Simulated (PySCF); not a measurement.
# C3H8BF2P: the cost of one run

Programs: PySCF 2.14.0, with routines of our own; each step states its level. All values are computed. Atoms count from 0.

## (1) The system as given

15 atoms, charge 0, multiplicity 1; geometry from: GFN2-xTB.

## (2) Magnetic properties: GIAO wB97X-D/pcSseg-1

What the job is given:

```
{"job": {"kind": "mag", "xc": "wB97X-D", "basis": "pcSseg-1", "isotopologues": 2}, "charge": 0, "multiplicity": 1}
F      0.907998     1.828581     0.859630
C      1.907383     1.018538     0.445829
C      1.726007    -0.265932     0.194198
C      0.438763    -1.004711     0.296873
F     -0.270479    -0.569187     1.452778
B     -0.591773    -0.731845    -0.979261
P     -1.871866     0.443671    -0.143185
H      2.840069     1.553781     0.357174
H      2.571388    -0.828761    -0.167916
H      0.640765    -2.062401     0.484635
H     -1.197491    -1.701407    -1.310655
H     -0.091798    -0.158540    -1.892604
H     -1.468519     1.583843     0.503405
H     -2.856349     0.990196    -0.951514
H     -2.688513    -0.087837     0.828701
```

Level: GIAO wB97X-D/pcSseg-1 magnetisability, rotational g tensor and spin-rotation constants, non-relativistic, gas phase.

The run is started by

```sh
$ OMP_NUM_THREADS=1 python excited_run.py task.json out
```

This one command runs all jobs of the session in turn.

Q: Estimate the wall time and peak memory of this first job on 1 thread of Arm Neoverse V1, shared host.

About 30 s, with a peak of 0.78 GiB.
